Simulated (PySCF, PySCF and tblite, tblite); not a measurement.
# C₃H₇NSe: a path driven as rotation about a bond, and NMR exchange

Aim: the barrier and rate of rotation about a bond in C₃H₇NSe (`CN(C)C=[Se]`), and what it does to NMR lines.

Programs: PySCF 2.14.0 with density-fitted response routines of our own, and tblite 0.8.0. All values are computed, except where a source is named. Atoms count from 0 throughout.

## 1. The starting structure

12 atoms, charge 0, multiplicity 1; geometry from: force field or distance geometry start.

Bonds of the start (Å): C0–H5 1.12, C0–H6 1.13, C0–H7 1.10, C0–N1 1.44, C2–H10 1.12, C2–H8 1.09, C2–H9 1.11, C3–H11 1.07, C3–Se4 1.87, N1–C2 1.44, N1–C3 1.43.

## 2. GFN2-xTB relaxation, start minimum

Job settings and geometry (Å):

```
{"job": {"xc": "GFN2-xTB", "basis": "xTB", "kind": "relax"}, "charge": 0, "multiplicity": 1}
C     -0.808800    -1.042600    -0.421700
N      0.105100    -0.068400     0.126100
C     -0.321100     1.311800     0.158200
C      1.390500    -0.414800     0.638000
Se     2.571800    -0.070800    -0.775800
H     -0.496000    -1.255300    -1.481100
H     -1.835300    -0.562400    -0.484100
H     -0.894600    -1.964500     0.177400
H     -0.079500     1.772000     1.119600
H      0.211800     1.780300    -0.693000
H     -1.423400     1.311000    -0.012500
H      1.580700    -0.796900     1.622700
```

Started as:

```sh
OMP_NUM_THREADS=1 python ens_run.py task.json out
```

One launch serves the whole session.

Log:

```text
step      E/eV     max force
  0    -435.73697    4.107
  1    -436.06877    1.934
  2    -436.30250    1.614
  3    -436.44272    1.275
  4    -436.53469    0.462
  5    -436.55685    0.395
  6    -436.58669    0.546
  7    -436.60849    0.508
  8    -436.63516    0.455
  9    -436.66261    0.493
 10    -436.69602    0.646
 11    -436.73170    0.752
 12    -436.77858    0.640
 13    -436.83586    0.597
 14    -436.89376    0.725
 15    -436.94557    0.649
 16    -436.99138    0.608
 17    -437.02405    0.581
 18    -437.03643    0.669
 19    -437.07750    0.513
 20    -437.10449    0.567
 21    -437.15310    0.759
 22    -437.20134    0.775
 23    -437.27907    0.822
 24    -437.34839    0.840
 25    -437.39923    0.948
 26    -437.44002    1.874
 27    -437.51167    0.763
 28    -437.56288    0.580
 29    -437.58372    0.679
 30    -437.60234    0.419
 31    -437.61942    0.377
 32    -437.63454    0.224
 33    -437.64293    0.172
 34    -437.64726    0.117
 35    -437.64995    0.108
 36    -437.65192    0.117
 37    -437.65381    0.110
 38    -437.65658    0.114
 39    -437.65875    0.102
 40    -437.65986    0.065
 41    -437.66029    0.053
 42    -437.66062    0.058
 43    -437.66104    0.063
 44    -437.66143    0.065
 45    -437.66171    0.050
 46    -437.66195    0.044
 47    -437.66226    0.056
 48    -437.66266    0.061
 49    -437.66315    0.065
 50    -437.66373    0.065
 51    -437.66449    0.079
 52    -437.66559    0.099
 53    -437.66691    0.084
 54    -437.66791    0.084
 55    -437.66864    0.095
 56    -437.66967    0.106
 57    -437.67143    0.126
 58    -437.67400    0.157
 59    -437.67692    0.151
 60    -437.67813    0.306
 61    -437.68082    0.103
 62    -437.68233    0.089
 63    -437.68495    0.148
 64    -437.68616    0.062
 65    -437.68736    0.056
 66    -437.68772    0.037
 67    -437.68789    0.034
 68    -437.68811    0.031
 69    -437.68831    0.033
 70    -437.68838    0.028
 71    -437.68842    0.026
 72    -437.68846    0.020
 73    -437.68852    0.025
 74    -437.68857    0.022
 75    -437.68861    0.012
 76    -437.68863    0.012
 77    -437.68865    0.013
 78    -437.68868    0.016
 79    -437.68871    0.019
 80    -437.68875    0.020
 81    -437.68879    0.015
 82    -437.68882    0.016
 83    -437.68885    0.018
 84    -437.68889    0.016
 85    -437.68893    0.016
 86    -437.68897    0.017
 87    -437.68902    0.019
 88    -437.68908    0.025
 89    -437.68919    0.028
 90    -437.68942    0.044
 91    -437.68982    0.069
 92    -437.69036    0.090
 93    -437.69112    0.070
 94    -437.69152    0.130
 95    -437.69208    0.094
 96    -437.69278    0.074
 97    -437.69370    0.125
 98    -437.69441    0.072
 99    -437.69507    0.061
100    -437.69564    0.074
101    -437.69594    0.052
102    -437.69628    0.086
103    -437.69666    0.044
104    -437.69700    0.052
105    -437.69745    0.074
106    -437.69772    0.033
107    -437.69793    0.039
108    -437.69817    0.047
109    -437.69830    0.027
110    -437.69842    0.024
111    -437.69847    0.010
112    -437.69849    0.013
113    -437.69851    0.009
114    -437.69853    0.006
115    -437.69853    0.005
116    -437.69853    0.003
117    -437.69853    0.002
```

Relaxing gained 1.962 eV and moved the atoms by 0.88 Å on average (rms).

## 3. Relaxed scan, rotation

Job settings and geometry (Å):

```
{"job": {"xc": "GFN2-xTB", "basis": "xTB", "coordinate": [["t", [4, 3, 1, 0], 0.25], ["t", [4, 3, 1, 2], 0.25], ["t", [11, 3, 1, 0], 0.25], ["t", [11, 3, 1, 2], 0.25]], "kind": "drive"}, "charge": 0, "multiplicity": 1}
C     -0.863240    -1.044178    -0.311619
N      0.130639    -0.069407     0.057867
C     -0.238117     1.300784    -0.182640
C      1.294960    -0.419237     0.580295
Se     2.628174     0.645411     1.092458
H     -1.086782    -0.965602    -1.378790
H     -1.786430    -0.867925     0.246656
H     -0.508745    -2.050296    -0.098745
H      0.575677     1.952268     0.128357
H     -0.436077     1.455367    -1.245316
H     -1.136986     1.552844     0.383856
H      1.428124    -1.490714     0.701593
```

Log:

```text
point  coordinate     E/eV
  0     14.200     -437.65256
  1     28.400     -437.51689
  2     42.700     -437.29819
  3     57.300     -437.01163
  4     72.300     -436.69160
  5     90.000     -436.69227
  6    106.300     -436.77514
  7    122.200     -436.99207
  8    137.300     -437.30569
  9    151.600     -437.52043
 10    165.800     -437.65034
 11    179.900     -437.68736
```

The highest point is number 4, 22.2 kcal/mol above the first.

## 4. Nudged elastic band, leg 1

Changed since step 3:

```diff
@@ -1,2 +1,2 @@
-{"job": {"xc": "GFN2-xTB", "basis": "xTB", "coordinate": [["t", [4, 3, 1, 0], 0.25], ["t", [4, 3, 1, 2], 0.25], ["t", [11, 3, 1, 0], 0.25], ["t", [11, 3, 1, 2], 0.25]], "kind": "drive"}, "charge": 0, "multiplicity": 1}
+{"job": {"xc": "GFN2-xTB", "basis": "xTB", "kind": "neb"}, "charge": 0, "multiplicity": 1}
 C     -0.863240    -1.044178    -0.311619
```

Log:

```text
image   E - E0 / eV
  0       0.0000
  1       0.4562
  2       1.0165
  3       0.6755
  4       0.2024
  5       0.0183
  6       0.0000
```

The highest point is number 2, 23.4 kcal/mol above the first.

## 5. Saddle search, leg 1

Job settings and geometry (Å):

```
{"job": {"xc": "GFN2-xTB", "basis": "xTB", "kind": "saddle"}, "charge": 0, "multiplicity": 1}
C     -0.873032    -1.025670     0.006751
N     -0.007390     0.056379     0.447517
C     -0.266603     1.285397    -0.282155
C      1.343579    -0.302807     0.358542
Se     2.372006    -0.396242     1.766262
H     -0.872269    -1.145845    -1.086669
H     -1.887742    -0.812507     0.341208
H     -0.541779    -1.956512     0.464210
H      0.409183     2.059895     0.077182
H     -0.128833     1.166646    -1.367835
H     -1.292316     1.593847    -0.086337
H      1.745196    -0.522581    -0.638675
```

Log:

```text
step      E/eV     max force
  0    -436.68207   0.0351
  1    -436.69059   0.1430
  2    -436.68594   0.0502
  3    -436.68911   0.0266
  4    -436.69222   0.0893
  5    -436.69042   0.0191
  6    -436.69206   0.0196
  7    -436.69349   0.0471
  8    -436.69269   0.0139
  9    -436.69348   0.0162
 10    -436.69389   0.0123
 11    -436.69392   0.0010
lowest wavenumbers (cm-1): -256.2 194.2 205.4 235.5 238.2 323.2
```

Point group Cs; 1 imaginary mode, 256i cm⁻¹, carried by H11, C3. Steps downhill from it reached both ends.

## 6. Saddle search, other pyramid

Job settings and geometry (Å):

```
{"job": {"xc": "GFN2-xTB", "basis": "xTB", "kind": "saddle"}, "charge": 0, "multiplicity": 1}
C     -0.127438     1.398922     0.988947
N     -0.003748     0.053557     0.453620
C     -0.717506    -0.923647     1.258298
C      1.344629    -0.304114     0.323442
Se     2.420987    -0.418840     1.692048
H      0.293605     1.492989     2.001343
H     -1.183113     1.663799     1.017286
H      0.390669     2.089407     0.324933
H     -0.623521    -1.901217     0.787554
H     -0.335644    -0.985000     2.288563
H     -1.769982    -0.646309     1.285543
H      1.710228    -0.514572    -0.690285
```

Log:

```text
step      E/eV     max force
  0    -436.64513   0.8729
  1    -436.68859   0.2365
  2    -436.69373   0.0378
  3    -436.69379   0.0058
  4    -436.69379   0.0000
lowest wavenumbers (cm-1): -303.1 179.0 208.2 233.7 251.6 378.1
```

Point group Cs; 1 imaginary mode, 303i cm⁻¹, carried by H11, C3, C2, C0. Steps downhill from it reached both ends.

## 7. Shieldings, start: PBE0/pcSseg-1

Job settings and geometry (Å):

```
{"job": {"kind": "nmr", "xc": "PBE0", "basis": "pcSseg-1", "pop": false}, "charge": 0, "multiplicity": 1}
C     -0.863240    -1.044178    -0.311619
N      0.130639    -0.069407     0.057867
C     -0.238117     1.300784    -0.182640
C      1.294960    -0.419237     0.580295
Se     2.628174     0.645411     1.092458
H     -1.086782    -0.965602    -1.378790
H     -1.786430    -0.867925     0.246656
H     -0.508745    -2.050296    -0.098745
H      0.575677     1.952268     0.128357
H     -0.436077     1.455367    -1.245316
H     -1.136986     1.552844     0.383856
H      1.428124    -1.490714     0.701593
```

Log:

```text
coarse grid: 45296 points
cycle   1  E = -2574.0056158415  dE = -4.104e-01  |g| = 6.842e-01  |ddm| = 3.104e+00
cycle   2  E = -2573.9062789970  dE =  9.934e-02  |g| = 7.284e-01  |ddm| = 1.425e+00
cycle   3  E = -2574.0097865545  dE = -1.035e-01  |g| = 4.362e-01  |ddm| = 1.289e+00
cycle   4  E = -2574.0561405680  dE = -4.635e-02  |g| = 3.912e-02  |ddm| = 4.401e-01
cycle   5  E = -2574.0562969347  dE = -1.564e-04  |g| = 1.258e-02  |ddm| = 3.085e-02
cycle   6  E = -2574.0563289045  dE = -3.197e-05  |g| = 6.197e-03  |ddm| = 1.549e-02
cycle   7  E = -2574.0563368395  dE = -7.935e-06  |g| = 1.707e-03  |ddm| = 4.932e-03
final grid: 95296 points
cycle   8  E = -2574.0563291764  dE =  1.620e-06  |g| = 2.959e-03  |ddm| = 5.353e-03
cycle   9  E = -2574.0563222480  dE =  6.928e-06  |g| = 5.761e-03  |ddm| = 9.790e-03
cycle  10  E = -2574.0563316191  dE = -9.371e-06  |g| = 6.941e-04  |ddm| = 6.628e-03
cycle  11  E = -2574.0563317112  dE = -9.209e-08  |g| = 1.011e-04  |ddm| = 4.836e-04
cycle  12  E = -2574.0563317139  dE = -2.723e-09  |g| = 1.324e-05  |ddm| = 1.064e-04
cycle  13  E = -2574.0563317140  dE = -2.274e-11  |g| = 2.232e-06  |ddm| = 1.232e-05
converged SCF energy = -2574.0563317140

GIAO shielding tensors (ppm)
atom      isotropic    diamagn.    paramagn.     s11        s22        s33       span
  0 C      140.277     246.809    -106.532    110.875    123.387    186.568     75.692
  1 N       96.923     329.840    -232.917    -52.703    154.955    188.516    241.219
  2 C      150.173     247.138     -96.966    124.794    144.159    181.565     56.771
  3 C      -23.309     252.666    -275.975   -189.764     13.814    106.023    295.787
  4 Se    1032.369    2999.244   -1966.875    110.441   1016.583   1970.084   1859.643
  5 H       28.513      29.786      -1.273     24.714     26.174     34.652      9.938
  6 H       28.514      29.790      -1.277     24.714     26.175     34.652      9.938
  7 H       28.413      30.285      -1.872     24.833     27.420     32.986      8.153
  8 H       25.779      29.013      -3.235     18.750     27.932     30.654     11.904
  9 H       29.257      29.930      -0.672     24.890     27.082     35.799     10.909
 10 H       29.257      29.932      -0.675     24.892     27.080     35.799     10.907
 11 H       21.916      30.272      -8.356     16.518     17.450     31.780     15.262
```

Wall time 16 s (1 thread of Intel Xeon Platinum 8175M at 2.50GHz, shared host); peak memory 0.8 GiB.

In short: HOMO -5.57 eV, LUMO -0.84 eV; dipole 5.25 D.

## 8. Shieldings, saddle of leg 1: PBE0/pcSseg-1

Job settings and geometry (Å):

```
{"job": {"kind": "nmr", "xc": "PBE0", "basis": "pcSseg-1", "pop": false}, "charge": 0, "multiplicity": 1}
C     -0.865985    -1.030282     0.013478
N     -0.003748     0.053557     0.453620
C     -0.275893     1.292281    -0.255875
C      1.344629    -0.304114     0.323442
Se     2.420987    -0.418840     1.692048
H     -0.734366    -1.270948    -1.052275
H     -1.901055    -0.740567     0.186988
H     -0.644883    -1.916850     0.606126
H      0.368751     2.073923     0.143558
H     -0.104500     1.206877    -1.339553
H     -1.314165     1.569534    -0.081271
H      1.710228    -0.514572    -0.690285
```

Log:

```text
coarse grid: 45296 points
cycle   1  E = -2573.9740931811  dE = -4.812e-01  |g| = 6.916e-01  |ddm| = 3.157e+00
cycle   2  E = -2573.9456468163  dE =  2.845e-02  |g| = 5.404e-01  |ddm| = 8.180e-01
cycle   3  E = -2573.9726660795  dE = -2.702e-02  |g| = 3.691e-01  |ddm| = 7.831e-01
cycle   4  E = -2574.0096535989  dE = -3.699e-02  |g| = 7.731e-02  |ddm| = 4.002e-01
cycle   5  E = -2574.0107993158  dE = -1.146e-03  |g| = 2.183e-02  |ddm| = 8.930e-02
cycle   6  E = -2574.0109065377  dE = -1.072e-04  |g| = 3.895e-03  |ddm| = 2.209e-02
cycle   7  E = -2574.0109090241  dE = -2.486e-06  |g| = 1.509e-03  |ddm| = 3.651e-03
final grid: 95296 points
cycle   8  E = -2574.0109433433  dE =  1.055e-06  |g| = 2.525e-03  |ddm| = 4.523e-03
cycle   9  E = -2574.0109376500  dE =  5.693e-06  |g| = 5.239e-03  |ddm| = 7.691e-03
cycle  10  E = -2574.0109449301  dE = -7.280e-06  |g| = 6.915e-04  |ddm| = 5.399e-03
cycle  11  E = -2574.0109450418  dE = -1.117e-07  |g| = 5.409e-05  |ddm| = 5.537e-04
cycle  12  E = -2574.0109450425  dE = -7.794e-10  |g| = 1.428e-05  |ddm| = 6.502e-05
converged SCF energy = -2574.0109450425

GIAO shielding tensors (ppm)
atom      isotropic    diamagn.    paramagn.     s11        s22        s33       span
  0 C      141.976     247.779    -105.803    113.713    129.210    183.005     69.291
  1 N      166.451     322.641    -156.190    112.349    189.157    197.847     85.498
  2 C      141.981     247.780    -105.799    113.719    129.215    183.010     69.291
  3 C      -96.987     256.101    -353.088   -314.380    -75.619     99.040    413.420
  4 Se    -858.519    2997.668   -3856.187  -3909.705   -535.313   1869.460   5779.165
  5 H       29.581      30.412      -0.831     26.396     27.344     35.003      8.607
  6 H       28.904      30.319      -1.415     25.302     26.805     34.606      9.304
  7 H       29.234      29.893      -0.660     24.746     27.405     35.549     10.803
  8 H       29.234      29.894      -0.660     24.746     27.406     35.550     10.805
  9 H       29.582      30.413      -0.831     26.396     27.344     35.004      8.608
 10 H       28.905      30.320      -1.415     25.303     26.805     34.607      9.303
 11 H       20.884      29.986      -9.102     14.655     20.362     27.635     12.980
```

It took 16 s on 1 thread of Intel Xeon Platinum 8175M at 2.50GHz, shared host; peak memory 0.81 GiB.

In short: HOMO -6.20 eV, LUMO -2.42 eV; dipole 2.66 D.

## 9. Single-point energy: PBE0/pcSseg-1

Job settings and geometry (Å):

```
{"job": {"kind": "sp", "xc": "PBE0", "basis": "pcSseg-1", "pop": false}, "charge": 0, "multiplicity": 1}
C     -0.140681     1.400322     0.992544
N      0.014595     0.051144     0.472930
C     -0.729664    -0.917810     1.261346
C      1.362962    -0.306114     0.346420
Se     2.558196    -0.460416     1.634636
H      0.243851     1.500071     2.017687
H     -1.198865     1.655098     0.981110
H      0.397506     2.091211     0.344919
H     -0.617008    -1.901735     0.807925
H     -0.382171    -0.963846     2.303394
H     -1.781834    -0.639364     1.247167
H      1.672281    -0.503585    -0.678787
```

Log:

```text
coarse grid: 45296 points
cycle   1  E = -2573.9767169738  dE = -4.954e-01  |g| = 6.868e-01  |ddm| = 3.125e+00
cycle   2  E = -2573.9432183480  dE =  3.350e-02  |g| = 5.487e-01  |ddm| = 7.232e-01
cycle   3  E = -2573.9677618806  dE = -2.454e-02  |g| = 3.913e-01  |ddm| = 7.733e-01
cycle   4  E = -2574.0100171235  dE = -4.226e-02  |g| = 8.004e-02  |ddm| = 4.242e-01
cycle   5  E = -2574.0112613810  dE = -1.244e-03  |g| = 2.030e-02  |ddm| = 9.293e-02
cycle   6  E = -2574.0113566661  dE = -9.529e-05  |g| = 4.493e-03  |ddm| = 2.359e-02
cycle   7  E = -2574.0113599846  dE = -3.319e-06  |g| = 1.479e-03  |ddm| = 4.049e-03
final grid: 95296 points
cycle   8  E = -2574.0113815271  dE =  1.385e-06  |g| = 2.716e-03  |ddm| = 4.719e-03
cycle   9  E = -2574.0113732105  dE =  8.317e-06  |g| = 6.113e-03  |ddm| = 8.668e-03
cycle  10  E = -2574.0113834834  dE = -1.027e-05  |g| = 6.456e-04  |ddm| = 6.140e-03
cycle  11  E = -2574.0113835744  dE = -9.096e-08  |g| = 5.301e-05  |ddm| = 4.879e-04
cycle  12  E = -2574.0113835752  dE = -7.976e-10  |g| = 1.516e-05  |ddm| = 7.423e-05
converged SCF energy = -2574.0113835752
```

Wall time 7.3 s (1 thread of Intel Xeon Platinum 8175M at 2.50GHz, shared host); peak memory 0.59 GiB.

Key values: HOMO -6.39 eV, LUMO -2.56 eV; dipole 1.65 D.

## 10. The path in numbers

Job settings and geometry (Å):

```
{"job": {"smiles": "CN(C)C=[Se]", "charge": 0, "mult": 1, "motion": "rotation", "what": "amide", "atoms": [3, 1], "drives": [{"terms": [["t", [4, 3, 1, 0], 0.25], ["t", [4, 3, 1, 2], 0.25], ["t", [11, 3, 1, 0], 0.25], ["t", [11, 3, 1, 2], 0.25]], "by": 180, "n": 12}], "flip": [3, 1], "study": "path", "level": {"kind": "nmr", "xc": "PBE0", "basis": "pcSseg-1"}, "fields": [200, 270, 900], "first": 4, "seed": 61, "kind": "path"}, "charge": 0, "multiplicity": 1}
C     -0.863240    -1.044178    -0.311619
N      0.130639    -0.069407     0.057867
C     -0.238117     1.300784    -0.182640
C      1.294960    -0.419237     0.580295
Se     2.628174     0.645411     1.092458
H     -1.086782    -0.965602    -1.378790
H     -1.786430    -0.867925     0.246656
H     -0.508745    -2.050296    -0.098745
H      0.575677     1.952268     0.128357
H     -0.436077     1.455367    -1.245316
H     -1.136986     1.552844     0.383856
H      1.428124    -1.490714     0.701593
```

Log:

```text
stationary points (kcal/mol above the start)
  n  kind          group   xTB      DFT    lowest mode
  0  minimum      Cs       0.00     0.00      81.2
  1  saddle       Cs      23.17    28.46    -256.2
  2  saddle       Cs      23.17    27.91    -303.1
  3  minimum      Cs       0.00     0.00      83.1

GFN2-xTB energies: T/K, barrier G, reaction G (kcal/mol), k forward, k back (1/s)
 150.00    22.29     0.00    3.1e-20   3.12e-20
 200.00    22.40     0.00   4.32e-12   4.35e-12
 250.00    22.51     0.00   3.45e-07   3.46e-07
 298.15    22.63     0.00   0.000517   0.000518
 350.00    22.76     0.00      0.146      0.146
 400.00    22.89     0.00       8.53       8.53
 500.00    23.16    -0.00   2.61e+03   2.61e+03

PBE0/pcSseg-1 + D3(BJ) energies: T/K, barrier G, reaction G (kcal/mol), k forward, k back (1/s)
 150.00    27.25     0.00   1.64e-27   1.65e-27
 200.00    27.38     0.00   1.46e-17   1.47e-17
 250.00    27.52     0.00   1.42e-11   1.43e-11
 298.15    27.66     0.00   1.08e-07   1.08e-07
 350.00    27.82     0.00   0.000106   0.000106
 400.00    27.98     0.00     0.0152     0.0152
 500.00    28.30    -0.00       16.4       16.4
```

Barriers by level (kcal/mol; entropies in cal/(mol K)). Zero-point and thermal terms come from xTB in every row. ΔG‡ leaves symmetry out; the rate counts equivalent paths (a factor of 2) and all 2 saddles; effective ΔG‡, where given, is the barrier that would give that rate by Eyring's equation alone:

```tsv
level	ΔE‡	with zero-point	ΔH‡	ΔS‡	ΔG‡ (298 K)	ΔE of reaction	k at 298 K (1/s)	effective ΔG‡
GFN2-xTB	23.17	22.07	21.60	-3.5	22.63	0.00	0.00052	21.94
PBE0/pcSseg-1 + D3(BJ)	27.91	27.01	26.48	-4.0	27.66	0.00	1.1e-07	26.96
```

Sites that the driver pairs across this motion, and where their lines would merge (no couplings; faster rotations or exchange between molecules can average them sooner):

```tsv
nucleus	sites: shielding (ppm)	proton frequency (MHz)	spread (Hz)	coalescence (K)	lines at 298 K
¹³C	C0: 140.3; C2: 150.2	200	498	588	2
¹³C	C0: 140.3; C2: 150.2	270	672	596	2
¹³C	C0: 140.3; C2: 150.2	900	2240	628	2
¹H	H5, H6, H7: 28.48; H8, H9, H10: 28.10	200	76	545	2
¹H	H5, H6, H7: 28.48; H8, H9, H10: 28.10	270	103	552	2
¹H	H5, H6, H7: 28.48; H8, H9, H10: 28.10	900	344	579	2
```

## 11. Results

| quantity | value |
| --- | --- |
| barrier (PBE0/pcSseg-1 + D3(BJ)) | ΔE‡ 27.9, ΔG‡(298 K) 27.7 kcal/mol |
| barrier (GFN2-xTB) | ΔE‡ 23.2 kcal/mol |
| rate at 298 K | 1.1e-07 s⁻¹ |
| end of the path | the start, renumbered or mirrored |
| coalescence of ¹³C C0 | 628 K at 900 MHz |

**Reading.** DFT puts the top 27.9 kcal/mol above the start (xTB: 23.2); the rate from the DFT barrier is 1.1e-07 s⁻¹ at 298 K. An error of 1.4 kcal/mol changes that rate tenfold. The ¹³C lines of C0 and its partners, 2240 Hz apart at 900 MHz, merge at 628 K, so by this path alone the exchange at 298 K is slow for them; other paths were not followed.
